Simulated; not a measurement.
# PtTeSe (TePtSe-type): one cell under locks on the spin (series 2)

Program: an electronic-structure code. Level of theory: DFT PBEsol+U (U = 4 eV, J = 0.5 eV on Pt d), plane waves, PAW. These are calculated values, not measurements.

## (1) The system as given

Symmetry: P3m1, No. 156, trigonal system. Conventional cell: a = 3.908 Å, b = 3.908 Å, c = 5.342 Å, α = 90.00°, β = 90.00°, γ = 120.00°. Pt (site symmetry 3m) is surrounded by 3 Se at 2.59 Å and 3 Te at 2.65 Å. Se (site symmetry 3m) has 3 Pt at 2.59 Å as nearest neighbours. Te (site symmetry 3m) has 3 Pt at 2.65 Å as nearest neighbours.

Coordinates:

```xyz
6
Lattice="3.9077 0.0000 0.0000 -1.9538 3.3841 5.3424 0.0000 0.0000 10.6848" Properties=species:S:1:pos:R:3 pbc="T T T"
Pt    0.0000    2.2561    5.3023
Se    1.9538    1.1280    4.0330
Te    0.0000    0.0000    1.3496
Pt    0.0000    2.2561   10.6447
Se    1.9538    1.1280    9.3754
Te    0.0000    0.0000    6.6920
```

The runs: antiferromagnetic site moments held at first, then free; total moment locked, 4.00 μB per cell; antiferromagnetic directions held; total moment locked, 7.20 μB per cell; total moment locked at zero, no site moments, 0.00 μB per cell; no spin polarisation.

An earlier series on this cell reached its lowest free state from «ferromagnetic start, free, natural orbitals of the symmetric run filled by rank»; it joins the table at the end.

## (2) Antiferromagnetic site moments held at first, then free

Input file input.yaml:

```yaml
crystal:
  lattice:
    - [3.9076679, 0.0, 0.0]
    - [-1.95383395, 3.38413967, 5.34241515]
    - [0.0, 0.0, 10.6848303]
  atoms:
    - { symbol: Pt, position: [0.3333333333, 0.6666666667, 0.1629094967], spin: 4.0 }
    - { symbol: Se, position: [0.6666666667, 0.3333333333, 0.2107826683] }
    - { symbol: Te, position: [0.0, 0.0, 0.126307335] }
    - { symbol: Pt, position: [0.3333333333, 0.6666666667, 0.6629094967], spin: -4.0 }
    - { symbol: Se, position: [0.6666666667, 0.3333333333, 0.7107826683] }
    - { symbol: Te, position: [0.0, 0.0, 0.626307335] }
basis:
  ecutwfc: 420
  ecutrho_ratio: 4
kpoints:
  mp_grid: { grid: [6, 6, 6] }
hamiltonian:
  xc: pbesol
  hubbard:
    sites:
      - { site: 0, l: d, u: 4.0, j: 0.5, starting_ns: [{ spin: up, occupation_matrix: s0up }, { spin: down, occupation_matrix: s0down }] }
      - { site: 3, l: d, u: 4.0, j: 0.5, starting_ns: [{ spin: up, occupation_matrix: s3up }, { spin: down, occupation_matrix: s3down }] }
    occupation_matrices:
      s0up:
        matrix:
          - [0.97, 0.0, 0.0, 0.0, 0.0]
          - [0.0, 0.97, 0.0, 0.0, 0.0]
          - [0.0, 0.0, 0.97, 0.0, 0.0]
          - [0.0, 0.0, 0.0, 0.97, 0.0]
          - [0.0, 0.0, 0.0, 0.0, 0.97]
      s0down:
        matrix:
          - [0.02, 0.0, 0.0, 0.0, 0.0]
          - [0.0, 0.37243, 0.0, 0.0, 0.45891]
          - [0.0, 0.0, 0.02, 0.0, 0.0]
          - [0.0, 0.0, 0.0, 0.02, 0.0]
          - [0.0, 0.45891, 0.0, 0.0, 0.61757]
      s3up:
        matrix:
          - [0.02, 0.0, 0.0, 0.0, 0.0]
          - [0.0, 0.37243, 0.0, 0.0, 0.45891]
          - [0.0, 0.0, 0.02, 0.0, 0.0]
          - [0.0, 0.0, 0.0, 0.02, 0.0]
          - [0.0, 0.45891, 0.0, 0.0, 0.61757]
      s3down:
        matrix:
          - [0.97, 0.0, 0.0, 0.0, 0.0]
          - [0.0, 0.97, 0.0, 0.0, 0.0]
          - [0.0, 0.0, 0.97, 0.0, 0.0]
          - [0.0, 0.0, 0.0, 0.97, 0.0]
          - [0.0, 0.0, 0.0, 0.0, 0.97]
    ns_hold: { iters: 8 }
scf:
  occupations: { method: gaussian, width: 0.05 }
  lower_state_search: "off"
  max_iter: 150
output:
  forces: true
  stress: true
  eigenvalues: true
  populations: true
  hubbard: { sites: [{ site: 0, l: d }, { site: 3, l: d }] }
magnetization:
  spin_polarized: true
  spin_locking: { lock_spins: true, n_iters: 12 }
```

The typed matrices put 0.97 on the chosen orbitals and 0.02 on the others, and are held for 8 cycles. The lock is temporary (n_iters 12) and is released on the way.

Launch:

```bash
dft run input.yaml --threads 4 --pin off --max-ram 6144MiB --backend cpu --events-out ev --progress --plain --runs-dir out
```

**Question.** How long does this run take on 4 threads of Intel Xeon Platinum 8259CL at 2.50GHz (Skylake/Cascade Lake), shared host, and how much memory does it need?

About 88 s, with a peak of 1.4 GiB.
